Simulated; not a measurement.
Below is the output of a Python script on the program's Python interface that makes a single point in a Gaussian basis of C2H8FGaS, SMILES C[S+]([GaH3-])CF. Write a script that gives it. Use: B3LYP, def2-TZVP basis, multiplicity 1.

```yaml
atoms:
  - { symbol: C, position_ang: [-1.1626, 1.3180, 0.3215] }
  - { symbol: S, position_ang: [-0.2613, 0.1235, -0.6381] }
  - { symbol: Ga, position_ang: [1.9072, 0.2531, -0.1357] }
  - { symbol: C, position_ang: [-0.8650, -1.5110, -0.2833] }
  - { symbol: F, position_ang: [-0.2026, -2.4301, -1.0741] }
  - { symbol: H, position_ang: [-1.0252, 1.1066, 1.4021] }
  - { symbol: H, position_ang: [-2.2409, 1.2592, 0.0677] }
  - { symbol: H, position_ang: [-0.7855, 2.3361, 0.0936] }
  - { symbol: H, position_ang: [2.7651, 0.3783, -1.4925] }
  - { symbol: H, position_ang: [2.3488, -1.0744, 0.6616] }
  - { symbol: H, position_ang: [2.1637, 1.5467, 0.7884] }
  - { symbol: H, position_ang: [-0.6891, -1.7481, 0.7862] }
  - { symbol: H, position_ang: [-1.9525, -1.5578, -0.4974] }
```

Output of `python energy_c2h8fgas.py`:
```text
crystal:
  periodic: [false, false, false]
  atoms:
    - { symbol: C, position_ang: [-1.1626, 1.318, 0.3215] }
    - { symbol: S, position_ang: [-0.2613, 0.1235, -0.6381] }
    - { symbol: Ga, position_ang: [1.9072, 0.2531, -0.1357] }
    - { symbol: C, position_ang: [-0.865, -1.511, -0.2833] }
    - { symbol: F, position_ang: [-0.2026, -2.4301, -1.0741] }
    - { symbol: H, position_ang: [-1.0252, 1.1066, 1.4021] }
    - { symbol: H, position_ang: [-2.2409, 1.2592, 0.0677] }
    - { symbol: H, position_ang: [-0.7855, 2.3361, 0.0936] }
    - { symbol: H, position_ang: [2.7651, 0.3783, -1.4925] }
    - { symbol: H, position_ang: [2.3488, -1.0744, 0.6616] }
    - { symbol: H, position_ang: [2.1637, 1.5467, 0.7884] }
    - { symbol: H, position_ang: [-0.6891, -1.7481, 0.7862] }
    - { symbol: H, position_ang: [-1.9525, -1.5578, -0.4974] }
basis:
  gaussian:
    orbitals: def2-TZVP
hamiltonian:
  xc: b3lyp
output:
  orbitals: {}

E = -68137.795927 eV = -2504.0178148 Ha
converged: True  doubts: none
mean field: -2504.0178148 Ha, <S^2> = 0.0000, stability: minimum
HOMO -6.856 eV, LUMO -0.968 eV, gap 5.887 eV
```

One script that gives this output:

`energy_c2h8fgas.py`:
```python
from pathlib import Path

import dft as az


def main() -> None:
    geometry_ang = [
        ("C", [-1.1626, 1.318, 0.3215]),
        ("S", [-0.2613, 0.1235, -0.6381]),
        ("Ga", [1.9072, 0.2531, -0.1357]),
        ("C", [-0.865, -1.511, -0.2833]),
        ("F", [-0.2026, -2.4301, -1.0741]),
        ("H", [-1.0252, 1.1066, 1.4021]),
        ("H", [-2.2409, 1.2592, 0.0677]),
        ("H", [-0.7855, 2.3361, 0.0936]),
        ("H", [2.7651, 0.3783, -1.4925]),
        ("H", [2.3488, -1.0744, 0.6616]),
        ("H", [2.1637, 1.5467, 0.7884]),
        ("H", [-0.6891, -1.7481, 0.7862]),
        ("H", [-1.9525, -1.5578, -0.4974]),
    ]
    c2h8fgas = az.Crystal.molecule()
    for symbol, xyz in geometry_ang:
        c2h8fgas = c2h8fgas.atom(symbol, xyz)

    base = (
        c2h8fgas.calculation()
        .basis(gaussian="def2-TZVP")
        .functional("B3LYP")
        .orbitals()
    )
    print(base.to_yaml())
    out = base.run(runs_dir="out")
    rep = out.report

    print(f"E = {rep['free_energy_ev']:.6f} eV = {rep['free_energy_ev'] / 27.211386246:.7f} Ha")
    print("converged:", rep["converged"], " doubts:", rep["published_state_doubts"] or "none")

    state = rep["mean_field"]["state"]
    print(f"mean field: {state['energy']['hartree']:.7f} Ha, <S^2> = {abs(state['spin_squared']):.4f}, stability: {state.get('stability', {}).get('kind')}")

    lines = Path(rep["orbitals_path"]).read_text().splitlines()
    field_of = lambda key: [line.split("=")[1].strip() for line in lines if line.startswith(key)]
    orbitals = [(27.211386 * float(e), s, float(n)) for e, s, n in zip(field_of("Ene="), field_of("Spin="), field_of("Occup="))]
    homo = max(e for e, _, n in orbitals if n > 0.5)
    lumo = min(e for e, _, n in orbitals if n < 0.5)
    print(f"HOMO {homo:.3f} eV, LUMO {lumo:.3f} eV, gap {lumo - homo:.3f} eV")


if __name__ == "__main__":
    main()
```

Total energies depend on the basis set; only differences at equal settings carry meaning. The geometry is a force-field or estimated start, not a minimum of this method, and the basis set is short of its limit. b3lyp holds the VWN-RPA fit, as in Gaussian; the form of ORCA and Turbomole is b3lyp5. Levels such as HOMO and LUMO are orbital energies: with these approximate functionals they aren't the ionisation energy and electron affinity, and their gap isn't the fundamental gap. Wall time of the script: 18 s on 1 thread of Arm Neoverse V1, on a shared host, peak memory 0.77 GiB.
